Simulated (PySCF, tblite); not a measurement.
# C6H12BNO: geometry, infrared bands and NMR shifts

Aim: predict the infrared bands and NMR shifts of C6H12BNO (`C=C/C=C(/C)COBN`).

Computed with tblite 0.8.0 and PySCF 2.14.0, with density-fitted response routines of our own, on a single molecule in the gas phase. Atoms count from 0, in the outputs and in this text.

## (1) The molecule as given

21 atoms, charge 0, multiplicity 1; geometry from: force field or distance geometry start.

Bonds of the start (Å): C0–C1 1.31, C1–C2 1.46, C2–C3 1.30, C3–C4 1.52, C3–C5 1.46, C5–O6 1.39, O6–B7 1.45, B7–N8 1.50, C0–H9 1.10, C0–H10 1.10, C1–H11 1.06, C2–H12 1.11, C4–H13 1.10, C4–H14 1.09, C4–H15 1.11, C5–H16 1.13, C5–H17 1.09, B7–H18 1.19, N8–H19 1.05, N8–H20 1.06.

## (2) Relaxing the molecule with GFN2-xTB

Job settings and geometry (Å):

```
{"job": {"kind": "relax", "xc": "GFN2-xTB", "basis": "xTB"}, "charge": 0, "multiplicity": 1}
C     -3.109200     1.649000    -0.881600
C     -1.896300     1.222600    -0.630500
C     -1.727000    -0.212400    -0.416500
C     -0.599800    -0.806400    -0.162600
C     -0.625300    -2.309500     0.032100
C      0.681500    -0.110100    -0.027000
O      1.271000    -0.271400     1.226400
B      2.544300     0.412600     1.392700
N      3.677400     0.419300     0.406200
H     -3.336200     2.715300    -1.042800
H     -3.948500     0.934600    -0.934400
H     -1.122900     1.951500    -0.578900
H     -2.635500    -0.846600    -0.482200
H     -1.640100    -2.688700     0.210200
H      0.099400    -2.510800     0.825600
H     -0.248600    -2.738200    -0.923400
H      1.403600    -0.513700    -0.791700
H      0.533100     0.959500    -0.205300
H      2.745700     0.850800     2.483300
H      3.415900     1.052100    -0.395600
H      4.508800     0.857400     0.895800
```

Started as:

```
$ OMP_NUM_THREADS=1 python probes_run.py task.json out
```

One launch serves the whole session: the jobs run in the order shown.

Log:

```text
step      E/eV     max force
  0    -738.78378    3.297
  1    -739.22624    1.895
  2    -739.43370    1.479
  3    -739.54888    0.805
  4    -739.64895    1.064
  5    -739.72170    1.061
  6    -739.83862    0.823
  7    -739.89362    0.622
  8    -739.94930    0.673
  9    -739.98878    0.670
 10    -740.02895    0.480
 11    -740.05381    0.367
 12    -740.06912    0.401
 13    -740.08415    0.381
 14    -740.09356    0.618
 15    -740.10424    0.257
 16    -740.11041    0.284
 17    -740.11896    0.238
 18    -740.12372    0.229
 19    -740.13089    0.173
 20    -740.13563    0.179
 21    -740.14006    0.134
 22    -740.14319    0.136
 23    -740.14601    0.104
 24    -740.14806    0.107
 25    -740.14968    0.111
 26    -740.15105    0.104
 27    -740.15224    0.102
 28    -740.15320    0.076
 29    -740.15403    0.069
 30    -740.15486    0.077
 31    -740.15579    0.089
 32    -740.15669    0.076
 33    -740.15734    0.051
 34    -740.15772    0.048
 35    -740.15799    0.035
 36    -740.15823    0.038
 37    -740.15843    0.031
 38    -740.15859    0.041
 39    -740.15875    0.045
 40    -740.15898    0.040
 41    -740.15932    0.048
 42    -740.15971    0.045
 43    -740.16004    0.039
 44    -740.16029    0.038
 45    -740.16052    0.040
 46    -740.16075    0.041
 47    -740.16095    0.037
 48    -740.16109    0.023
 49    -740.16119    0.021
 50    -740.16128    0.020
 51    -740.16139    0.025
 52    -740.16149    0.021
 53    -740.16160    0.022
 54    -740.16173    0.028
 55    -740.16187    0.026
 56    -740.16199    0.024
 57    -740.16210    0.022
 58    -740.16220    0.024
 59    -740.16233    0.033
 60    -740.16248    0.034
 61    -740.16263    0.027
 62    -740.16275    0.022
 63    -740.16288    0.026
 64    -740.16302    0.026
 65    -740.16318    0.030
 66    -740.16332    0.024
 67    -740.16342    0.021
 68    -740.16350    0.021
 69    -740.16361    0.024
 70    -740.16376    0.027
 71    -740.16396    0.028
 72    -740.16416    0.028
 73    -740.16433    0.025
 74    -740.16448    0.026
 75    -740.16465    0.028
 76    -740.16485    0.027
 77    -740.16505    0.029
 78    -740.16520    0.028
 79    -740.16529    0.026
 80    -740.16536    0.019
 81    -740.16543    0.022
 82    -740.16550    0.018
 83    -740.16554    0.013
 84    -740.16556    0.016
 85    -740.16558    0.011
 86    -740.16562    0.014
 87    -740.16564    0.013
 88    -740.16568    0.013
 89    -740.16571    0.013
 90    -740.16576    0.014
 91    -740.16583    0.023
 92    -740.16593    0.026
 93    -740.16605    0.030
 94    -740.16615    0.020
 95    -740.16622    0.016
 96    -740.16627    0.017
 97    -740.16632    0.015
 98    -740.16637    0.016
 99    -740.16641    0.014
100    -740.16644    0.012
101    -740.16647    0.014
102    -740.16652    0.015
103    -740.16657    0.014
104    -740.16660    0.012
105    -740.16662    0.012
106    -740.16666    0.016
107    -740.16671    0.019
108    -740.16681    0.027
109    -740.16694    0.026
110    -740.16707    0.027
111    -740.16719    0.023
112    -740.16734    0.025
113    -740.16749    0.027
114    -740.16767    0.030
115    -740.16785    0.031
116    -740.16804    0.027
117    -740.16822    0.031
118    -740.16831    0.028
119    -740.16839    0.030
120    -740.16845    0.018
121    -740.16856    0.020
122    -740.16863    0.022
123    -740.16872    0.020
124    -740.16881    0.019
125    -740.16891    0.018
126    -740.16902    0.022
127    -740.16909    0.031
128    -740.16914    0.029
129    -740.16921    0.016
130    -740.16926    0.015
131    -740.16932    0.017
132    -740.16938    0.018
133    -740.16945    0.016
134    -740.16952    0.019
135    -740.16957    0.013
136    -740.16961    0.014
137    -740.16965    0.013
138    -740.16968    0.025
139    -740.16971    0.014
140    -740.16974    0.017
141    -740.16978    0.014
142    -740.16982    0.015
143    -740.16985    0.013
144    -740.16988    0.009
```

The steps of the relaxation: (not every step is listed)

```
step  energy from step 0 (eV)  largest force (eV/Å)
   0                   0.0000                3.2971
   1                  -0.4425                1.8952
   2                  -0.6499                1.4788
   3                  -0.7651                0.8050
   4                  -0.8652                1.0636
   5                  -0.9379                1.0607
   6                  -1.0548                0.8227
   7                  -1.1098                0.6224
   8                  -1.1655                0.6735
  21                  -1.3563                0.1345
  34                  -1.3739                0.0481
  47                  -1.3772                0.0369
  60                  -1.3787                0.0343
  73                  -1.3805                0.0247
  86                  -1.3818                0.0141
  99                  -1.3826                0.0137
 112                  -1.3836                0.0250
 125                  -1.3851                0.0177
 138                  -1.3859                0.0250
 139                  -1.3859                0.0142
 140                  -1.3860                0.0172
 141                  -1.3860                0.0137
 142                  -1.3860                0.0153
 143                  -1.3861                0.0127
 144                  -1.3861                0.0086
```

Close pairs (by a distance rule), those that changed most:

```
  bond  before (Å)  after (Å)  change (Å)
 O6–B7       1.455      1.350      -0.105
 B7–N8       1.502      1.401      -0.101
N8–H20       1.060      1.003      -0.056
N8–H19       1.054      1.005      -0.049
 C3–C5       1.465      1.508      +0.043
 C2–C3       1.299      1.338      +0.039
C2–H12       1.110      1.084      -0.026
 C0–H9       1.102      1.076      -0.026
```

The final coordinates are the input of the step that follows.

## (3) Harmonic vibrations with GFN2-xTB

Job settings and geometry (Å):

```
{"job": {"kind": "ir", "xc": "GFN2-xTB", "basis": "xTB"}, "charge": 0, "multiplicity": 1}
C     -3.136912     1.745799    -0.957954
C     -1.941242     1.223269    -0.700203
C     -1.744606    -0.175392    -0.398616
C     -0.593311    -0.810714    -0.152280
C     -0.554563    -2.273842     0.161293
C      0.767896    -0.161674    -0.155400
O      1.405202    -0.395828     1.084077
B      2.606707     0.124837     1.410624
N      3.372313     0.938539     0.564986
H     -3.268325     2.791660    -1.175687
H     -4.028688     1.140604    -0.960143
H     -1.072503     1.866602    -0.706671
H     -2.657332    -0.759703    -0.378686
H     -1.554566    -2.684776     0.270393
H      0.003652    -2.425445     1.083849
H     -0.035817    -2.814290    -0.631426
H      1.370233    -0.606365    -0.964572
H      0.696834     0.915258    -0.340327
H      3.002010    -0.150562     2.477878
H      3.092279     1.209779    -0.361619
H      4.261819     1.319186     0.830014
```

Log:

```text
mode    cm-1     km/mol
  1      15.9      3.21
  2      31.0      3.58
  3      91.5      0.79
  4     127.8      0.30
  5     143.8      1.14
  6     202.0      1.62
  7     208.3      0.57
  8     230.2      0.67
  9     270.1      0.26
 10     343.9      0.42
 11     422.3      0.64
 12     464.5    217.68
 13     479.8      1.53
 14     509.7     13.22
 15     519.5      6.83
 16     566.6      1.89
 17     651.5      0.55
 18     796.8     56.92
 19     837.6      8.68
 20     848.8      4.26
 21     871.9     30.51
 22     888.8      1.93
 23     944.4      3.40
 24     957.4      2.92
 25     972.6      1.80
 26    1007.5     16.36
 27    1028.9     14.01
 28    1052.4      6.12
 29    1069.7     21.64
 30    1149.2     96.87
 31    1159.2     31.28
 32    1209.0      6.58
 33    1225.8     17.78
 34    1280.9     27.94
 35    1318.8    249.11
 36    1339.9      1.30
 37    1345.1    302.63
 38    1394.3      6.79
 39    1417.6      0.78
 40    1460.8      0.70
 41    1469.4      6.65
 42    1480.1     10.73
 43    1539.3    143.07
 44    1660.8      5.16
 45    1690.7     42.69
 46    2631.2    190.78
 47    2829.0     62.50
 48    2921.1     35.27
 49    2990.8     36.57
 50    3024.5     10.23
 51    3039.0      8.78
 52    3046.9     48.33
 53    3068.6     55.13
 54    3099.9     25.03
 55    3129.5     56.38
 56    3508.5      2.70
 57    3559.2      1.54
```

Hardware: 1 thread of Intel Xeon at 2.50GHz, shared host.

The strongest bands and the atoms that carry them (share of the mass-weighted mode):

```
cm⁻¹  km/mol                                  atoms
 464   217.7            H20 45 %, H19 31 %, N8 22 %
 797    56.9                      H18 68 %, B7 22 %
1149    96.9              O6 31 %, B7 23 %, C5 11 %
1319   249.1  H17 27 %, B7 22 %, H11 13 %, H16 11 %
1345   302.6            B7 42 %, H17 15 %, H16 12 %
1539   143.1            H19 41 %, H20 39 %, N8 15 %
2631   190.8                               H18 92 %
2829    62.5                               H16 91 %
```

## (4) NMR shieldings: PBE0/pcSseg-1

The job, as its differences from that of step 3:

```diff
@@ -1,2 +1,2 @@
-{"job": {"kind": "ir", "xc": "GFN2-xTB", "basis": "xTB"}, "charge": 0, "multiplicity": 1}
+{"job": {"kind": "nmr", "xc": "PBE0", "basis": "pcSseg-1"}, "charge": 0, "multiplicity": 1}
 C     -3.136912     1.745799    -0.957954
```

Level: GIAO PBE0/pcSseg-1 NMR shielding, non-relativistic, gas phase.

Log:

```text
coarse grid: 17192 points
cycle   1  E = -390.0488222459  dE =  1.150e+00  |g| = 7.106e-01  |ddm| = 4.079e+00
cycle   2  E = -389.9793552884  dE =  6.947e-02  |g| = 9.591e-01  |ddm| = 1.382e+00
cycle   3  E = -390.1542503935  dE = -1.749e-01  |g| = 1.338e-01  |ddm| = 8.564e-01
cycle   4  E = -390.1574155044  dE = -3.165e-03  |g| = 3.900e-02  |ddm| = 1.137e-01
cycle   5  E = -390.1576916071  dE = -2.761e-04  |g| = 1.469e-02  |ddm| = 3.533e-02
cycle   6  E = -390.1577383839  dE = -4.678e-05  |g| = 3.128e-03  |ddm| = 1.198e-02
cycle   7  E = -390.1577403057  dE = -1.922e-06  |g| = 1.253e-03  |ddm| = 3.291e-03
final grid: 165120 points
cycle   8  E = -390.2189133720  dE = -5.138e-05  |g| = 1.223e-02  |ddm| = 4.591e-02
cycle   9  E = -390.2188859389  dE =  2.743e-05  |g| = 1.722e-02  |ddm| = 2.138e-02
cycle  10  E = -390.2189451071  dE = -5.917e-05  |g| = 2.192e-03  |ddm| = 1.264e-02
cycle  11  E = -390.2189462181  dE = -1.111e-06  |g| = 2.494e-04  |ddm| = 1.914e-03
cycle  12  E = -390.2189462240  dE = -5.982e-09  |g| = 2.019e-04  |ddm| = 3.897e-04
cycle  13  E = -390.2189462343  dE = -1.023e-08  |g| = 4.065e-05  |ddm| = 2.135e-04
cycle  14  E = -390.2189462347  dE = -3.870e-10  |g| = 1.117e-05  |ddm| = 4.180e-05
converged SCF energy = -390.2189462347

GIAO shielding tensors (ppm)
atom      isotropic    diamagn.    paramagn.     s11        s22        s33       span
  0 C       63.737     252.017    -188.280    -43.130     74.186    160.157    203.287
  1 C       47.622     256.652    -209.030    -71.223     47.757    166.331    237.554
  2 C       51.475     252.937    -201.463    -40.756     68.743    126.436    167.193
  3 C       40.513     259.750    -219.237    -61.632     29.815    153.354    214.986
  4 C      162.184     246.300     -84.116    144.032    156.561    185.959     41.927
  5 C      124.319     250.830    -126.511    104.351    111.871    156.735     52.383
  6 O      216.090     396.113    -180.024    105.562    230.187    312.520    206.958
  7 B       75.701     195.078    -119.377     48.846     76.668    101.590     52.744
  8 N      191.557     320.266    -128.709    125.088    220.111    229.472    104.384
  9 H       26.374      29.099      -2.725     23.809     25.285     30.027      6.218
 10 H       26.250      30.449      -4.200     23.221     25.384     30.144      6.923
 11 H       24.823      34.717      -9.894     21.667     22.280     30.523      8.856
 12 H       25.475      34.592      -9.117     23.034     23.377     30.014      6.980
 13 H       30.026      30.157      -0.131     26.017     28.844     35.217      9.200
 14 H       28.754      29.346      -0.593     23.504     29.505     33.253      9.749
 15 H       29.896      28.801       1.095     26.314     27.767     35.606      9.292
 16 H       27.693      33.140      -5.447     24.044     27.789     31.245      7.201
 17 H       26.839      36.045      -9.206     21.311     27.302     31.906     10.595
 18 H       27.547      30.053      -2.506     24.378     27.762     30.502      6.124
 19 H       29.002      34.141      -5.139     23.107     27.706     36.193     13.086
 20 H       28.719      28.289       0.430     23.908     24.831     37.417     13.508
```

Run time: 99 s. Hardware: 1 thread of Intel Xeon at 2.50GHz, shared host; peak memory 1 GiB.

Shifts follow as δ = σ(reference) − σ, with reference shieldings (ppm) from runs at the same level and on the same kind of geometry: ¹H TMS 31.72, ¹³C TMS 186.9, ¹⁵N NH3 267.7, ¹⁷O H2O 336.1, ¹¹B BF3·OEt2 100.1. The references are single molecules in the gas phase, so shifts against H2O, NH3, PH3, H3PO4 or CFCl3 are not on the usual liquid scales and can be off by tens of ppm. Atoms listed in one row are averaged.

```
        atoms                                 environment  σ (ppm)  δ (ppm)  δ scaled to CDCl3
           C3             fully substituted alkene carbon     40.5    146.4              141.0
           C1                                   alkene CH     47.6    139.3              134.0
           C2                                   alkene CH     51.5    135.5              130.3
           C0                        terminal =CH2 carbon     63.7    123.2              118.3
           C5                 allylic sp3 CH2 bonded to O    124.3     62.6               59.2
           C4                       allylic methyl carbon    162.2     24.7               22.2
          H11                    hydrogen on an alkene CH    24.82     6.89               6.60
          H12                    hydrogen on an alkene CH    25.48     6.24               5.99
          H10          hydrogen on a terminal =CH2 carbon    26.25     5.47               5.26
           H9          hydrogen on a terminal =CH2 carbon    26.37     5.34               5.14
     H16, H17  hydrogen on an allylic sp3 CH2 bonded to O    27.27     4.45               4.30
          H18          hydrogen on a boron bonded to N, O    27.55     4.17                  –
     H19, H20          hydrogen on a nitrogen bonded to B    28.86     2.86                  –
H13, H14, H15        hydrogen on an allylic methyl carbon    29.56     2.16               2.14
           O6                       oxygen bonded to C, B    216.1    120.0                  –
           B7                     boron bonded to N, O, H     75.7     24.4                  –
           N8                   nitrogen bonded to B, 2 H    191.6     76.2                  –
```

The scaled column applies a straight-line fit of computed shieldings to shifts measured in CDCl3 (root-mean-square error 0.16 ppm for H, 1.9 ppm for C).

The run also stored atomic charges by several schemes (e):

```
atoms  Mulliken    IAO  Hirshfeld  ESP fit
   C0     -0.14  -0.32      -0.10    -0.41
   C1     -0.19  -0.14      -0.05    -0.16
   C2      0.00  -0.16      -0.06    -0.17
   C3     -0.41   0.03       0.01    -0.08
   C4     -0.14  -0.43      -0.12    -0.35
   C5      0.14  -0.06       0.01     0.32
   O6     -0.51  -0.40      -0.17    -0.37
   B7      0.39   0.25       0.16     0.46
   N8     -0.49  -0.59      -0.26    -0.88
```

Mayer bond orders: C0–C1 1.91, C1–C2 1.10, C2–C3 1.79, C3–C4 1.07, C3–C5 1.08, C5–O6 0.89, O6–B7 1.15, B7–N8 1.25.

## (5) Outcome

| quantity | value |
| --- | --- |
| strongest single infrared mode (GFN2-xTB) | 1345 cm⁻¹, 303 km/mol |
| zero-point energy (GFN2-xTB) | 108.0 kcal/mol |
| ¹³C shifts against TMS (PBE0/pcSseg-1) | 146.4, 139.3, 135.5, 123.2, 62.6, 24.7 ppm |
| ¹H shifts against TMS (PBE0/pcSseg-1, means over atoms taken as alike) | 6.89, 6.24, 5.47, 5.34, 4.45, 4.17, 2.86, 2.16 ppm |
| ¹⁷O shifts against H2O (PBE0/pcSseg-1) | 120.0 ppm |
| ¹¹B shifts against BF3·OEt2 (PBE0/pcSseg-1) | 24.4 ppm |
| ¹⁵N shifts against NH3 (PBE0/pcSseg-1) | 76.2 ppm |

The optimisation took 144 steps and gained 1.386 eV; among the close pairs (by a distance rule), O6–B7 changed most, from 1.455 to 1.350 Å. All 57 modes are real, so the xTB geometry is a minimum. The strongest single mode, at 1345 cm⁻¹, has its largest shares on B7, H17 and H16 (the list is cut at 3 atoms). GFN2-xTB is a fitted tight-binding method: band positions and strengths are rough. Its intensities can rank the bands wrongly. At PBE0/pcSseg-1: Shielding is most anisotropic at C1 (span 238 ppm, paramagnetic term -209 ppm).
